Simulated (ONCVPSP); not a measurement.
**Oxygen: generating and testing an ONCV potential**

Aim: build the potential from the settings below, then test how well it stands in for the atom: other configurations, scattering, ghost states and the plane-wave cutoff that it needs.

Program: ONCVPSP 4.0.1.1 (patched build). Reference atom: PBE, scalar-relativistic, spherical and spin-unpolarised. All values are calculated.

## 1. Settings

The settings as typed:

| Property | Result |
| --- | --- |
| element | oxygen (O, Z = 8) |
| type | optimised norm-conserving Vanderbilt (ONCV) |
| frozen core | none |
| valence charge | 8 |
| reference configuration | 1s2 2s1.75 2p4.25 |
| partial waves | 1s+2s: rc 0.40 bohr, ncon 4, nbas 9, qcut 37.2 1/bohr, 3 projectors, debl 3.9 Ha; 2p: rc 1.50 bohr, ncon 4, nbas 8, qcut 8.7 1/bohr, 2 projectors, debl 2.1 Ha; d scattering state at 0.4 Ha: rc 1.50 bohr, ncon 3, nbas 7, qcut 5.5 1/bohr, 1 projector |
| local potential | polynomial inside 0.30 bohr (lpopt 5, dvloc0 0 Ha) |
| core correction | not asked for |

An earlier all-electron run gives the scale for the radii.

All-electron outer shells of the reference configuration (PBE, scalar-relativistic, ld1.x):

```
shell  level (eV)  outermost node (bohr)  outermost maximum (bohr)
   1s     -514.88                      –                      0.13
   2s      -24.08                   0.28                      0.87
   2p       -9.14                      –                      0.82
```

## 2. Generating the potential

Contents of O.dat:

```
# ATOM AND REFERENCE CONFIGURATION
# atsym  z   nc   nv     iexc    psfile
  O 8.00    0    3        4      upf
#
#   n    l    f
    1    0    2.00
    2    0    1.75
    2    1    4.25
#
# PSEUDOPOTENTIAL AND OPTIMIZATION
# lmax
    2
#
#   l,   rc,      ep,       ncon, nbas, qcut
    0    0.40    0.00    4    9   37.20
    1    1.50    0.00    4    8    8.70
    2    1.50    0.40    3    7    5.50
#
# LOCAL POTENTIAL
# lloc, lpopt,  rc(5),   dvloc0
    4    5    0.30    0.00
#
# VANDERBILT-KLEINMAN-BYLANDER PROJECTORs
# l, nproj, debl
    0    3    3.90
    1    2    2.10
    2    1    3.00
#
# MODEL CORE CHARGE
# icmod, fcfact, rcfact
    0    0.00    0.00
#
# LOG DERIVATIVE ANALYSIS
# epsh1, epsh2, depsh
  -12.00    5.00    0.04
#
# OUTPUT GRID
# rlmax, drl
    6.00    0.01
#
# TEST CONFIGURATIONS
# ncnf
    4
# nvcnf
#   n    l    f
    3
    1    0    2.00
    2    0    2.00
    2    1    4.00
#
    3
    1    0    2.00
    2    0    2.00
    2    1    3.00
#
    3
    1    0    2.00
    2    0    2.00
    2    1    2.00
#
    3
    1    0    2.00
    2    0    2.00
    2    1    3.50
#
```

Launch:

```bash
$ oncvpsp.x < O.dat > O.out
```

The output, O.out (without the consistency checks and plot data):

```text
ONCVPSP  (Optimized Norm-Conservinng Vanderbilt PSeudopotential)
scalar-relativistic version 4.0.1.1, modified

#   n    l    f        energy (Ha)
    1    0    2.00    -1.8921554E+01
    2    0    1.75    -8.8490067E-01
    2    1    4.25    -3.3583998E-01

Reference configufation results
  iterations    20
  all-electron total energy (Ha)   -7.48646059D+01

Begin loop to  construct optimized pseudo wave functions
and semi-local pseudopoentials for all angular momenta

   Wellstate for l =  0  n =  3
     eigenvalue =   3.0151
     asymptotic potential =   3.5151
     half-point radius =  1.4654

Calculating optimized projector #   1

 for l=   0

    Fraction of norm inside rc  0.936055
    Optimizing pswf for qcut=  37.24 a_B^-1,  ecut= 693.45 Ha
    Residual kinetic energy error=  8.79D-08 Ha

    Energy error per electron        Cutoff
         Ha          eV             Ha
         0.01000     0.27211      385.56
         0.00100     0.02721      471.47
         0.00010     0.00272      541.58
         0.00001     0.00027      599.73

Calculating optimized projector #   2

 for l=   0

    Fraction of norm inside rc  0.031675
    Optimizing pswf for qcut=  37.24 a_B^-1,  ecut= 693.45 Ha
    Residual kinetic energy error=  5.88D-08 Ha

    Energy error per electron        Cutoff
         Ha          eV             Ha
         0.01000     0.27211      291.59
         0.00100     0.02721      400.85
         0.00010     0.00272      493.64
         0.00001     0.00027      569.69

Calculating optimized projector #   3

 for l=   0

    Fraction of norm inside rc  0.014828
    Optimizing pswf for qcut=  37.24 a_B^-1,  ecut= 693.45 Ha
    Residual kinetic energy error=  3.62D-08 Ha

    Energy error per electron        Cutoff
         Ha          eV             Ha
         0.01000     0.27211      254.30
         0.00100     0.02721      372.16
         0.00010     0.00272      471.84
         0.00001     0.00027      553.96

   Wellstate for l =  1  n =  4
     eigenvalue =   1.7642
     asymptotic potential =   2.2642
     half-point radius =  3.7155

Calculating optimized projector #   1

 for l=   1

    Fraction of norm inside rc  0.709675
    Optimizing pswf for qcut=   8.70 a_B^-1,  ecut=  37.88 Ha
    Residual kinetic energy error=  5.24D-06 Ha

    Energy error per electron        Cutoff
         Ha          eV             Ha
         0.01000     0.27211       21.73
         0.00100     0.02721       27.88
         0.00010     0.00272       32.57
         0.00001     0.00027       36.79

Calculating optimized projector #   2

 for l=   1

    Fraction of norm inside rc  0.099634
    Optimizing pswf for qcut=   8.70 a_B^-1,  ecut=  37.88 Ha
    Residual kinetic energy error=  2.43D-05 Ha

    Energy error per electron        Cutoff
         Ha          eV             Ha
         0.01000     0.27211       22.08
         0.00100     0.02721       29.21
         0.00010     0.00272       34.67
         0.00001     0.00027       48.69

   Wellstate for l =  2  n =  3
     eigenvalue =   0.4000
     asymptotic potential =   0.9000
     half-point radius =  5.7843

Calculating optimized projector #   1

 for l=   2

    Fraction of norm inside rc  0.014284
    Optimizing pswf for qcut=   5.51 a_B^-1,  ecut=  15.16 Ha
    Residual kinetic energy error=  1.75D-05 Ha

    Energy error per electron        Cutoff
         Ha          eV             Ha
         0.01000     0.27211        1.82
         0.00100     0.02721        5.94
         0.00010     0.00272       11.25
         0.00001     0.00027       17.25

Construct Vanderbilt / Kleinmman-Bylander projectors

B matrix Hermiticity error, ll=   0
   1   2    3.7322E-03
   1   3   -3.0828E-03
   2   3    1.6118E-04

  Orthonormal projector coefficients -6.5018E+01 -2.7422E+01 -4.2855E+00

B matrix Hermiticity error, ll=   1
   1   2   -8.4953E-05

  Orthonormal projector coefficients -1.7564E+01 -1.9071E+00

Pseudoatom total energy  -73.773954

Diagnostic tests using Vanderbilt-Kleinman-Bylander pseudopotentials
  1 or more projectors used as specified by nproj input data

   l    rcore       rmatch      e in        delta e   norm test  slope test

   0   0.4015457   0.4137375 -18.9215538  -0.0012148   1.0005487   1.0004403
   0   0.4015457   0.4137375  -0.8849007  -0.0001122   0.9997940   1.0001571
   0   0.4015457   0.4137375   3.0150993  -0.0068349   1.0009745   1.0009745

   1   1.5062212   1.5519534  -0.3358400  -0.0000028   1.0000428   1.0000518
   1   1.5062212   1.5519534   1.7641600   0.0000170   1.0001818   1.0001818

   2   1.5062212   1.5519534   0.4000000  -0.0001524   1.0001386   1.0001386

 Testing for bound ghosts
   n   l    E NL Schr. Eq   E Basis Diag.   E Cutoff

   1   0      -18.922769      -18.922276   2779.04
   2   0       -0.885013        1.391951   2779.04

   2   1       -0.335843       -0.332252    133.19

 Testing for highly-localized positive-energy ghosts
       l    <radius>/rc     E Basis Diag.   E Cutoff

       1        0.655625        4.288977    133.19  WARNING - GHOST(+)

       2        0.390258        0.782380     79.59  WARNING - GHOST(+)

Test configuration 0

   n   l     f        eae           eps        diff
   1   0  2.0000  -18.92155380  -18.92276862   -1.21D-03
   2   0  1.7500   -0.88490067   -0.88501287   -1.12D-04
   2   1  4.2500   -0.33583998   -0.33584279   -2.80D-06

    Total energies and differences
      AE_ref= -7.48646059D+01  AE_tst= -7.48646059D+01  dif=  0.00D+00
      PS_ref= -7.37739540D+01  PS_tst= -7.37739540D+01  dif= -5.68D-14
      PSP excitation error=  5.68D-14

Test configuration 1

   n   l     f        eae           eps        diff
   1   0  2.0000  -18.91476935  -18.90672402    8.05D-03
   2   0  2.0000   -0.88057190   -0.88023768    3.34D-04
   2   1  4.0000   -0.33186936   -0.33157757    2.92D-04

    Total energies and differences
      AE_ref= -7.48646059D+01  AE_tst= -7.50018258D+01  dif= -1.37D-01
      PS_ref= -7.37739540D+01  PS_tst= -7.39111830D+01  dif= -1.37D-01
      PSP excitation error=  9.16D-06

Test configuration 2

   n   l     f        eae           eps        diff
   1   0  2.0000  -19.60819054  -19.58370284    2.45D-02
   2   0  2.0000   -1.45761465   -1.45653820    1.08D-03
   2   1  3.0000   -0.89851879   -0.89492708    3.59D-03

    Total energies and differences
      AE_ref= -7.48646059D+01  AE_tst= -7.43980121D+01  dif=  4.67D-01
      PS_ref= -7.37739540D+01  PS_tst= -7.33088703D+01  dif=  4.65D-01
      PSP excitation error=  1.51D-03

Test configuration 3

   n   l     f        eae           eps        diff
   1   0  2.0000  -20.49678569  -20.43500861    6.18D-02
   2   0  2.0000   -2.14418580   -2.13878433    5.40D-03
   2   1  2.0000   -1.58911092   -1.57458617    1.45D-02

    Total energies and differences
      AE_ref= -7.48646059D+01  AE_tst= -7.31637494D+01  dif=  1.70D+00
      PS_ref= -7.37739540D+01  PS_tst= -7.20827460D+01  dif=  1.69D+00
      PSP excitation error=  9.65D-03

Test configuration 4

   n   l     f        eae           eps        diff
   1   0  2.0000  -19.23557616  -19.22141461    1.42D-02
   2   0  2.0000   -1.15363347   -1.15316761    4.66D-04
   2   1  3.5000   -0.59818768   -0.59686237    1.33D-03

    Total energies and differences
      AE_ref= -7.48646059D+01  AE_tst= -7.47708363D+01  dif=  9.38D-02
      PS_ref= -7.37739540D+01  PS_tst= -7.36805458D+01  dif=  9.34D-02
      PSP excitation error=  3.61D-04
```

Run time: 5.7 s. Hardware: 1 thread of Neoverse-N1, shared host.

Partial waves on a coarse radial grid (AE all-electron, PS pseudo):

```csv
r (bohr),2p AE,2p PS,1s AE,1s PS
0.075,0.0640,0.0241,1.7831,1.6043
0.150,0.1944,0.0929,1.9910,2.0970
0.225,0.3383,0.1981,1.6866,1.7576
0.300,0.4718,0.3270,1.2818,1.2907
0.375,0.5851,0.4648,0.9202,0.9198
0.450,0.6758,0.5972,0.6384,0.6380
0.525,0.7449,0.7121,0.4337,0.4335
0.600,0.7941,0.8018,0.2900,0.2898
0.675,0.8256,0.8624,0.1919,0.1917
0.750,0.8422,0.8946,0.1258,0.1257
0.825,0.8466,0.9024,0.0819,0.0819
0.900,0.8414,0.8912,0.0531,0.0530
0.975,0.8286,0.8674,0.0342,0.0342
1.050,0.8102,0.8364,0.0220,0.0220
1.125,0.7875,0.8027,0.0141,0.0141
1.200,0.7619,0.7691,0.0090,0.0090
1.275,0.7342,0.7368,0.0058,0.0058
1.350,0.7052,0.7058,0.0037,0.0037
1.425,0.6756,0.6756,0.0023,0.0023
1.500,0.6458,0.6457,0.0015,0.0015
1.575,0.6161,0.6160,0.0009,0.0009
1.650,0.5868,0.5867,0.0006,0.0006
1.725,0.5581,0.5581,0.0004,0.0004
1.800,0.5302,0.5302,0.0002,0.0002
1.875,0.5032,0.5032,0.0002,0.0002
1.950,0.4772,0.4772,0.0001,0.0001
```

## 3. Transferability, from the output's test configurations

The tests as a table, with energies relative to 1s2 2s1.75 2p4.25.

| valence configuration | charge | ΔE all-electron (eV) | error AE − PS (meV) |
| --- | --- | --- | --- |
| 1s2 2s2 2p4 | 0 | -3.734 | +0.2 |
| 1s2 2s2 2p3 | +1 | 12.697 | +41 |
| 1s2 2s2 2p2 | +2 | 46.283 | +263 |
| 1s2 2s2 2p3.5 | +0.5 | 2.552 | +9.8 |

## 4. Logarithmic derivatives

Taken from the files of the generation run. The phase is arctan(r·R′/R) of the radial function R, unwrapped, with energies in Ha. A pole is an energy at which the radial function vanishes at the test radius. The pseudo phase is shifted by a multiple of π to meet the all-electron one at the reference energy. Levels narrower than the energy grid can be missing from the poles. The last column is the largest difference on the grid between −0.5 and +0.5 Ha.

| channel | radius (bohr) | reference (Ha) | poles AE | poles PS | window around the reference with phases within 0.05 rad (Ha) | largest difference near zero (rad) |
| --- | --- | --- | --- | --- | --- | --- |
| s | 0.41 | -0.88 | none | none | the whole range | 0.000 |
| p | 1.52 | -0.34 | 0.42 | 0.42, 4.14 | below 2.6 | 0.001 |
| d | 1.52 | 0.40 | 4.65 | 0.74 | below 0.7 | 0.000 |

Phases (rad) along the scan:

```csv
E (Ha),p AE,p PS,s AE,s PS
-11.96,1.414,1.414,1.429,1.428
-11.08,1.407,1.407,1.395,1.395
-10.20,1.399,1.398,1.364,1.364
-9.32,1.389,1.389,1.334,1.334
-8.44,1.378,1.377,1.305,1.305
-7.56,1.364,1.363,1.277,1.277
-6.68,1.347,1.346,1.249,1.249
-5.80,1.325,1.325,1.221,1.221
-4.92,1.296,1.295,1.192,1.192
-4.04,1.255,1.254,1.163,1.163
-3.16,1.190,1.188,1.134,1.133
-2.28,1.063,1.060,1.103,1.103
-1.40,0.684,0.680,1.070,1.070
-0.52,-0.845,-0.846,1.036,1.036
0.36,-1.547,-1.548,1.000,1.000
1.24,-1.831,-1.832,0.961,0.961
2.12,-2.283,-2.285,0.920,0.919
3.00,-3.589,-3.698,0.875,0.875
3.88,-4.290,-4.511,0.827,0.826
4.76,-4.501,-6.976,0.774,0.773
```

## 5. Convergence and ghost test

From the same output: the cutoffs (Ha) at which the residual kinetic energy of the hardest occupied pseudo-wave falls to 1 and 0.1 mHa per electron are 471 Ha and 542 Ha.

The program's own ghost test: no bound ghost flagged; GHOST(+) flagged for p at 116.7 eV, d at 21.3 eV.

Cutoff (Ha) at which the first wave of each channel reaches a given error (Ha per electron):

```csv
error,s,p,d
1.0e-02,385.6,21.7,1.8
3.2e-03,430.8,25.0,3.6
1.0e-03,471.5,27.9,5.9
3.2e-04,508.4,30.3,8.6
1.0e-04,541.6,32.6,11.3
3.2e-05,572.3,34.5,13.8
1.0e-05,599.7,36.8,17.3
```

## 6. Outcome

| quantity | value |
| --- | --- |
| cutoffs for 1 and 0.1 mHa per electron, occupied waves | 471 Ha and 542 Ha |
| bound ghosts | none found |
| GHOST(+) flags | p at 117 eV, d at 21 eV |
| largest miss of a reference level | 33 meV (1s) |
| largest test error (AE − PS) | +263 meV, for 1s2 2s2 2p2 |
| largest phase difference near zero energy, channels read | 0.001 rad |

In words: Already in the reference configuration the 1s level is off by 33 meV. The worst unpolarised test, 1s2 2s2 2p2, is off by 263 meV on 46.3 eV; by total energies transferability rates as poor. That test lies far up in energy; among those under 40 eV, nearer to bonding, the largest error is 41 meV. The potential is very hard: the looser tolerance needs 471 Ha. At the looser tolerance the 1s wave is the slowest; 2s needs 401 Ha. No bound ghost shows below the valence levels. Near zero energy the phases of the channels with partial waves agree within 0.001 rad. The program also flags highly localised states, GHOST(+) (p, d). All of this concerns the isolated atom, not yet a solid.
